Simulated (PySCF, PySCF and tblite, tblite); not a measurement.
# C3H9BF2O2: a scan of pyramidal angle, part 3 of 4

PySCF and tblite. Atoms count from 0.

### Step 14. Couplings, coordinate held at 37.6: B3LYP/pcJ-1+6-31G*

The job: settings as JSON, then the geometry in Å.

```
{"job": {"kind": "j", "xc": "B3LYP", "basis": {"default": "6-31G*", "H": "pcJ-1", "F": "pcJ-1", "B": "pcJ-1"}, "nuclei": ["H", "F", "B"], "every": 2, "pop": false}, "charge": 0, "multiplicity": 1}
B     -1.226848     0.634907     0.768421
O     -0.605765    -0.919380     0.355507
C     -1.306877    -1.305154    -0.833217
C      0.771629    -0.799633     0.065297
O      1.073684     0.055695    -1.001695
C      1.628601     1.263675    -0.696772
F      1.740034     1.948152    -1.836072
F      2.893007     1.090780    -0.225955
H     -2.312969     0.376647     1.151064
H     -0.497048     1.004541     1.627622
H     -1.200772     1.287170    -0.220473
H     -0.986910    -2.308943    -1.127209
H     -1.123957    -0.600918    -1.643450
H     -2.365055    -1.309209    -0.584363
H      1.143451    -1.793876    -0.228462
H      1.259983    -0.479699     0.991879
H      1.072855     1.861642     0.043510
```

What it wrote:

```text
coarse grid: 14272 points
cycle   1  E = -494.5405104896  dE =  1.014e+00  |g| = 9.514e-01  |ddm| = 3.335e+00
cycle   2  E = -494.3929764585  dE =  1.475e-01  |g| = 1.382e+00  |ddm| = 1.331e+00
cycle   3  E = -494.7005682648  dE = -3.076e-01  |g| = 7.547e-02  |ddm| = 7.883e-01
cycle   4  E = -494.7016706189  dE = -1.102e-03  |g| = 3.125e-02  |ddm| = 8.221e-02
cycle   5  E = -494.7019018129  dE = -2.312e-04  |g| = 8.911e-03  |ddm| = 2.680e-02
cycle   6  E = -494.7019127535  dE = -1.094e-05  |g| = 4.151e-03  |ddm| = 7.844e-03
cycle   7  E = -494.7019160412  dE = -3.288e-06  |g| = 5.242e-04  |ddm| = 3.229e-03
final grid: 138808 points
cycle   8  E = -494.6880669003  dE = -1.350e-04  |g| = 8.085e-03  |ddm| = 2.862e-02
cycle   9  E = -494.6880573769  dE =  9.523e-06  |g| = 1.121e-02  |ddm| = 1.134e-02
cycle  10  E = -494.6880795268  dE = -2.215e-05  |g| = 1.213e-03  |ddm| = 6.356e-03
cycle  11  E = -494.6880797899  dE = -2.631e-07  |g| = 5.007e-04  |ddm| = 1.330e-03
cycle  12  E = -494.6880798369  dE = -4.700e-08  |g| = 1.596e-04  |ddm| = 4.414e-04
cycle  13  E = -494.6880798413  dE = -4.425e-09  |g| = 2.815e-05  |ddm| = 1.135e-04
cycle  14  E = -494.6880798415  dE = -1.484e-10  |g| = 6.758e-06  |ddm| = 2.269e-05
converged SCF energy = -494.6880798415

Indirect spin-spin couplings (Hz)
  i      j    bonds     total        FC       PSO       DSO        SD
  0 B    6 F    5      0.273     0.192     0.281    -0.106    -0.094
  0 B    7 F    5      0.399     0.440     0.158    -0.158    -0.041
  0 B    8 H    1    120.748   120.711    -0.962     0.732     0.267
  0 B    9 H    1    116.047   116.005    -0.989     0.805     0.226
  0 B   10 H    1    124.948   124.902    -1.083     0.868     0.261
  0 B   11 H    3      2.876     3.041     0.430    -0.614     0.020
  0 B   12 H    3      0.814     0.800    -0.092     0.132    -0.026
  0 B   13 H    3      0.582     0.561    -0.114     0.155    -0.021
  0 B   14 H    3      2.007     2.192     0.408    -0.620     0.026
  0 B   15 H    3      0.932     0.882    -0.096     0.162    -0.016
  0 B   16 H    5     -0.247    -0.237    -0.567     0.631    -0.075
  6 F    7 F    2    140.411    44.055    30.475    -0.514    66.396
  6 F    8 H    6      0.305     0.289     0.759    -0.716    -0.027
  6 F    9 H    6      1.609     1.551     0.521    -0.506     0.043
  6 F   10 H    6      0.536    -0.003     0.302     0.440    -0.203
  6 F   12 H    6      0.524     0.163     0.121     0.327    -0.087
  6 F   14 H    4      0.696     0.963     1.137    -1.473     0.068
  6 F   15 H    4     -2.374    -1.384     0.568    -1.504    -0.054
  6 F   16 H    2     73.915    78.320    -0.373    -0.824    -3.207
  7 F    8 H    6      1.036     1.064     0.848    -0.855    -0.022
  7 F    9 H    6      0.493     0.244     0.392     0.037    -0.181
  7 F   10 H    6      0.837     0.861     0.623    -0.682     0.035
  7 F   11 H    6     -0.196    -0.049     0.689    -0.860     0.024
  7 F   14 H    4      1.560     1.620     0.559    -0.412    -0.207
  7 F   15 H    4      1.688     0.371     0.411     1.300    -0.394
  7 F   16 H    2     95.913   101.315    -1.341    -0.625    -3.437
  8 H    9 H    2     -8.902    -9.003     1.346    -1.245         -
  8 H   10 H    2     -7.062    -7.224     1.337    -1.175         -
  8 H   14 H    4      1.745     2.155     1.236    -1.646         -
  8 H   15 H    4      0.515     0.634     0.752    -0.870         -
  8 H   16 H    6     -0.159    -0.287     0.258    -0.129         -
  9 H   10 H    2     -5.302    -5.495     1.208    -1.015         -
  9 H   11 H    4      3.565     3.988     1.286    -1.709         -
  9 H   13 H    4      0.654     0.820     1.004    -1.170         -
  9 H   14 H    4      0.234     0.708     0.997    -1.471         -
  9 H   15 H    4      0.286    -0.232    -1.626     2.145         -
 10 H   11 H    4      0.499     0.984     1.008    -1.493         -
 10 H   13 H    4      0.631     0.581    -0.121     0.171         -
 10 H   14 H    4     -0.847    -0.312     1.131    -1.666         -
 11 H   12 H    2     -9.932    -9.400     1.708    -2.240         -
 11 H   13 H    2    -13.109   -12.464     1.865    -2.511         -
 11 H   14 H    4      0.301    -0.258    -1.295     1.854         -
 11 H   15 H    4     -0.815    -0.221     1.143    -1.737         -
 11 H   16 H    6     -0.358     0.010     0.793    -1.161         -
 12 H   13 H    2    -13.558   -12.991     1.719    -2.285         -
 12 H   14 H    4      0.225     0.440     0.306    -0.520         -
 12 H   15 H    4     -1.189    -0.509     1.259    -1.938         -
 13 H   14 H    4     -0.571     0.018     1.209    -1.798         -
 13 H   15 H    4      1.181     1.808     1.440    -2.067         -
 13 H   16 H    6     -0.154     0.059     0.481    -0.695         -
 14 H   15 H    2    -11.535   -11.223     1.254    -1.566         -
 14 H   16 H    4     -0.840    -0.208     1.250    -1.882         -
 15 H   16 H    4      0.232    -0.159    -1.202     1.592         -
```

Wall time 98 s (1 thread of Arm Neoverse N1, shared host); peak memory 1.1 GiB.

Key values: HOMO -8.34 eV, LUMO 0.75 eV; dipole 3.65 D.

### Step 15. Couplings, coordinate held at 0.3: B3LYP/pcJ-1+6-31G*

The job: settings as JSON, then the geometry in Å.

```
{"job": {"kind": "j", "xc": "B3LYP", "basis": {"default": "6-31G*", "H": "pcJ-1", "F": "pcJ-1", "B": "pcJ-1"}, "nuclei": ["H", "F", "B"], "every": 2, "pop": false}, "charge": 0, "multiplicity": 1}
B     -1.315907     0.579180     1.049227
O     -0.532409    -0.496145     0.004626
C     -1.273362    -1.154239    -1.011065
C      0.821147    -0.787493     0.057026
O      1.537804    -0.165010    -0.990310
C      1.700251     1.182868    -0.854066
F      2.060430     1.676155    -2.042690
F      2.716215     1.453661     0.000958
H     -2.130002    -0.092091     1.581271
H     -0.446069     0.952287     1.758484
H     -1.752331     1.412458     0.328522
H     -1.193879    -2.239383    -0.894907
H     -0.914311    -0.865259    -2.002698
H     -2.307660    -0.845181    -0.887639
H      1.005590    -1.859993    -0.088180
H      1.190616    -0.458193     1.034688
H      0.804658     1.717479    -0.492225
```

What it wrote:

```text
coarse grid: 14272 points
cycle   1  E = -494.5427442311  dE =  1.020e+00  |g| = 9.634e-01  |ddm| = 3.339e+00
cycle   2  E = -494.3887193956  dE =  1.540e-01  |g| = 1.402e+00  |ddm| = 1.339e+00
cycle   3  E = -494.7066686578  dE = -3.179e-01  |g| = 6.950e-02  |ddm| = 7.955e-01
cycle   4  E = -494.7076126460  dE = -9.440e-04  |g| = 3.031e-02  |ddm| = 7.967e-02
cycle   5  E = -494.7078433321  dE = -2.307e-04  |g| = 8.081e-03  |ddm| = 2.893e-02
cycle   6  E = -494.7078528767  dE = -9.545e-06  |g| = 3.751e-03  |ddm| = 6.897e-03
cycle   7  E = -494.7078552872  dE = -2.410e-06  |g| = 4.877e-04  |ddm| = 2.298e-03
final grid: 138808 points
cycle   8  E = -494.6924631966  dE = -1.265e-04  |g| = 7.825e-03  |ddm| = 2.279e-02
cycle   9  E = -494.6924558992  dE =  7.297e-06  |g| = 1.042e-02  |ddm| = 1.043e-02
cycle  10  E = -494.6924747802  dE = -1.888e-05  |g| = 1.011e-03  |ddm| = 5.707e-03
cycle  11  E = -494.6924749514  dE = -1.712e-07  |g| = 4.021e-04  |ddm| = 1.049e-03
cycle  12  E = -494.6924749820  dE = -3.067e-08  |g| = 1.479e-04  |ddm| = 3.767e-04
cycle  13  E = -494.6924749860  dE = -3.937e-09  |g| = 2.047e-05  |ddm| = 1.044e-04
cycle  14  E = -494.6924749861  dE = -7.299e-11  |g| = 6.563e-06  |ddm| = 1.717e-05
converged SCF energy = -494.6924749861

Indirect spin-spin couplings (Hz)
  i      j    bonds     total        FC       PSO       DSO        SD
  0 B    6 F    5      0.337     0.382     0.160    -0.185    -0.021
  0 B    8 H    1    121.309   121.317    -0.955     0.686     0.261
  0 B    9 H    1    117.342   117.356    -0.993     0.745     0.234
  0 B   10 H    1    119.090   119.097    -0.966     0.718     0.242
  0 B   11 H    3      0.315     0.451     0.304    -0.450     0.010
  0 B   12 H    3      0.316     0.446     0.273    -0.410     0.007
  0 B   13 H    3      1.247     1.151    -0.122     0.237    -0.018
  0 B   14 H    3      1.154     1.306     0.344    -0.519     0.023
  0 B   15 H    3      1.144     1.091    -0.145     0.223    -0.025
  6 F    7 F    2    139.980    49.249    24.505    -0.526    66.753
  6 F    8 H    6      0.832     0.933     0.742    -0.846     0.004
  6 F    9 H    6      0.772     0.869     0.422    -0.615     0.096
  6 F   10 H    6      0.450     0.338     0.273    -0.158    -0.003
  6 F   11 H    6     -0.154    -0.029     0.748    -0.842    -0.030
  6 F   12 H    6      0.486     0.047     0.187     0.334    -0.083
  6 F   14 H    4      1.148     1.244     1.239    -1.536     0.201
  6 F   15 H    4     -1.885    -1.064     0.795    -1.564    -0.052
  6 F   16 H    2     72.928    77.277    -0.409    -0.742    -3.197
  7 F    8 H    6      0.399     0.368     0.710    -0.646    -0.032
  7 F    9 H    6      0.434     0.173    -0.108     0.505    -0.136
  7 F   10 H    6      0.513     0.334     0.498    -0.310    -0.009
  7 F   11 H    6     -0.191    -0.023     0.848    -1.030     0.014
  7 F   12 H    6     -0.196    -0.027     0.683    -0.893     0.041
  7 F   13 H    6     -0.211    -0.029     0.851    -1.027    -0.005
  7 F   15 H    4      1.804     0.447     0.417     1.216    -0.275
  7 F   16 H    2     89.242    94.465    -1.235    -0.559    -3.429
  8 H    9 H    2     -7.930    -8.000     1.447    -1.377         -
  8 H   10 H    2     -6.032    -6.115     1.527    -1.443         -
  8 H   11 H    4     -0.176     0.001     0.245    -0.422         -
  8 H   12 H    4     -0.686    -0.273     1.034    -1.447         -
  8 H   14 H    4     -0.271    -0.005     0.679    -0.946         -
  8 H   15 H    4      0.178     0.173     0.256    -0.252         -
  9 H   10 H    2     -7.258    -7.353     1.378    -1.283         -
  9 H   11 H    4      0.459     0.805     1.075    -1.421         -
  9 H   13 H    4      0.521     0.657     1.016    -1.152         -
  9 H   16 H    6      0.283    -0.222    -1.658     2.162         -
 10 H   11 H    4     -0.683    -0.253     1.066    -1.496         -
 10 H   13 H    4      0.238    -0.044    -0.822     1.105         -
 10 H   14 H    4      0.488     0.933     1.246    -1.692         -
 10 H   15 H    4     -0.176    -0.077     0.600    -0.699         -
 10 H   16 H    6      0.189    -0.336    -1.773     2.297         -
 11 H   12 H    2     -9.678    -9.142     1.811    -2.347         -
 11 H   13 H    2    -14.035   -13.377     1.856    -2.514         -
 11 H   14 H    4      0.352    -0.216    -1.294     1.862         -
 11 H   15 H    4     -0.652    -0.159     0.964    -1.458         -
 11 H   16 H    6     -0.358    -0.004     0.704    -1.057         -
 12 H   13 H    2    -13.630   -13.007     1.818    -2.440         -
 12 H   14 H    4      0.463     0.542     0.069    -0.149         -
 12 H   15 H    4     -1.309    -0.612     1.352    -2.049         -
 13 H   14 H    4     -0.462     0.121     1.203    -1.786         -
 13 H   15 H    4      0.822     1.418     1.379    -1.975         -
 14 H   15 H    2    -10.942   -10.579     1.372    -1.735         -
 14 H   16 H    4     -1.187    -0.509     1.268    -1.946         -
 15 H   16 H    4      0.281     0.110    -0.699     0.869         -
```

Run time: 98 s. Hardware: 1 thread of Arm Neoverse N1, shared host; peak memory 1.1 GiB.

In short: HOMO -8.01 eV, LUMO 0.62 eV; dipole 4.13 D.

### Step 16. Couplings, coordinate held at -38.6: B3LYP/pcJ-1+6-31G*

The job: settings as JSON, then the geometry in Å.

```
{"job": {"kind": "j", "xc": "B3LYP", "basis": {"default": "6-31G*", "H": "pcJ-1", "F": "pcJ-1", "B": "pcJ-1"}, "nuclei": ["H", "F", "B"], "every": 2, "pop": false}, "charge": 0, "multiplicity": 1}
B     -1.527384     0.070620     1.290669
O     -0.598591     0.136117    -0.161524
C     -1.234622    -0.740207    -1.098034
C      0.661599    -0.379715     0.194741
O      1.564545    -0.267711    -0.881998
C      2.005979     0.995321    -1.133969
F      2.480169     1.032948    -2.382195
F      3.038842     1.313650    -0.318602
H     -1.440124    -1.052657     1.659125
H     -0.987840     0.856281     1.989931
H     -2.603087     0.395181     0.934057
H     -1.461218    -1.699694    -0.631352
H     -0.583564    -0.883241    -1.963040
H     -2.161431    -0.259125    -1.402088
H      0.613316    -1.448300     0.427542
H      1.010866     0.181528     1.067327
H      1.234961     1.779573    -1.018084
```

What it wrote:

```text
coarse grid: 14272 points
cycle   1  E = -494.5443133765  dE =  1.013e+00  |g| = 9.571e-01  |ddm| = 3.334e+00
cycle   2  E = -494.3949990642  dE =  1.493e-01  |g| = 1.390e+00  |ddm| = 1.323e+00
cycle   3  E = -494.7057947610  dE = -3.108e-01  |g| = 7.440e-02  |ddm| = 7.801e-01
cycle   4  E = -494.7068961764  dE = -1.101e-03  |g| = 2.941e-02  |ddm| = 8.177e-02
cycle   5  E = -494.7071204929  dE = -2.243e-04  |g| = 6.083e-03  |ddm| = 2.610e-02
cycle   6  E = -494.7071263244  dE = -5.831e-06  |g| = 2.786e-03  |ddm| = 4.951e-03
final grid: 138808 points
cycle   7  E = -494.6911138569  dE = -1.215e-04  |g| = 9.407e-03  |ddm| = 2.163e-02
cycle   8  E = -494.6910945587  dE =  1.930e-05  |g| = 1.425e-02  |ddm| = 1.311e-02
cycle   9  E = -494.6911295711  dE = -3.501e-05  |g| = 1.291e-03  |ddm| = 8.192e-03
cycle  10  E = -494.6911298929  dE = -3.219e-07  |g| = 4.600e-04  |ddm| = 1.315e-03
cycle  11  E = -494.6911299327  dE = -3.978e-08  |g| = 1.454e-04  |ddm| = 3.726e-04
cycle  12  E = -494.6911299361  dE = -3.401e-09  |g| = 2.186e-05  |ddm| = 9.408e-05
cycle  13  E = -494.6911299362  dE = -8.436e-11  |g| = 7.697e-06  |ddm| = 1.819e-05
converged SCF energy = -494.6911299362

Indirect spin-spin couplings (Hz)
  i      j    bonds     total        FC       PSO       DSO        SD
  0 B    8 H    1    121.150   121.156    -0.980     0.737     0.237
  0 B    9 H    1    118.593   118.577    -0.937     0.699     0.254
  0 B   10 H    1    123.463   123.471    -0.966     0.688     0.270
  0 B   11 H    3      1.236     1.210    -0.123     0.175    -0.025
  0 B   12 H    3      3.037     3.204     0.416    -0.607     0.023
  0 B   13 H    3      0.388     0.434    -0.017    -0.007    -0.022
  0 B   14 H    3      0.465     0.477    -0.047     0.063    -0.028
  0 B   15 H    3      0.545     0.486    -0.198     0.284    -0.027
  6 F    7 F    2    137.856    51.372    20.661    -0.546    66.368
  6 F   10 H    6      0.403     0.486     0.616    -0.691    -0.008
  6 F   12 H    6      0.555     0.003     0.148     0.505    -0.101
  6 F   14 H    4      1.352     1.458     1.244    -1.545     0.195
  6 F   15 H    4     -1.877    -1.127     0.850    -1.558    -0.042
  6 F   16 H    2     72.610    77.048    -0.450    -0.759    -3.228
  7 F    9 H    6      0.163     0.033     0.187    -0.008    -0.048
  7 F   10 H    6      0.236     0.262     0.666    -0.660    -0.032
  7 F   11 H    6     -0.270    -0.087     0.855    -1.065     0.027
  7 F   13 H    6     -0.188     0.014     0.833    -1.040     0.005
  7 F   14 H    4      0.157     0.204     1.124    -1.092    -0.079
  7 F   15 H    4      1.766     0.425     0.499     1.098    -0.257
  7 F   16 H    2     89.872    95.177    -1.262    -0.614    -3.429
  8 H    9 H    2     -6.198    -6.299     1.450    -1.349         -
  8 H   10 H    2     -7.168    -7.258     1.505    -1.415         -
  8 H   11 H    4     -0.188    -0.612    -1.356     1.780         -
  8 H   12 H    4     -0.361     0.074     0.917    -1.351         -
  8 H   13 H    4     -0.281    -0.101     0.539    -0.720         -
  8 H   14 H    4      0.168    -0.277    -1.338     1.783         -
  8 H   15 H    4      0.697     0.567    -0.254     0.384         -
  8 H   16 H    6     -0.155    -0.007     0.497    -0.645         -
  9 H   10 H    2     -8.693    -8.756     1.507    -1.444         -
  9 H   12 H    4      3.145     3.563     1.276    -1.694         -
  9 H   13 H    4      0.169     0.365     0.932    -1.129         -
  9 H   14 H    4     -0.323    -0.223     0.447    -0.548         -
  9 H   15 H    4     -0.185    -0.733    -1.648     2.196         -
 10 H   11 H    4      0.651     0.611    -0.068     0.107         -
 10 H   12 H    4      0.702     1.185     1.044    -1.528         -
 10 H   13 H    4      0.304    -0.014    -1.100     1.418         -
 10 H   14 H    4     -0.367    -0.192     0.935    -1.109         -
 10 H   15 H    4      0.249     0.350     0.920    -1.021         -
 11 H   12 H    2     -9.883    -9.325     1.714    -2.272         -
 11 H   13 H    2    -13.773   -13.161     1.786    -2.398         -
 11 H   14 H    4      0.420    -0.168    -1.407     1.995         -
 11 H   15 H    4     -0.867    -0.347     1.031    -1.551         -
 11 H   16 H    6     -0.381    -0.013     0.738    -1.107         -
 12 H   13 H    2    -13.022   -12.420     1.792    -2.395         -
 12 H   14 H    4      0.569     0.557    -0.152     0.164         -
 12 H   15 H    4     -1.071    -0.352     1.328    -2.046         -
 13 H   14 H    4     -0.666    -0.056     1.245    -1.854         -
 13 H   15 H    4      1.499     2.132     1.458    -2.091         -
 14 H   15 H    2    -10.504   -10.175     1.275    -1.604         -
 14 H   16 H    4     -1.187    -0.511     1.260    -1.936         -
 15 H   16 H    4      0.313     0.080    -0.803     1.036         -
```

Wall time 97 s (1 thread of Arm Neoverse N1, shared host); peak memory 1.1 GiB.

Key values: HOMO -8.45 eV, LUMO 0.65 eV; dipole 2.42 D.

(Part 3 of 4 ends here.)
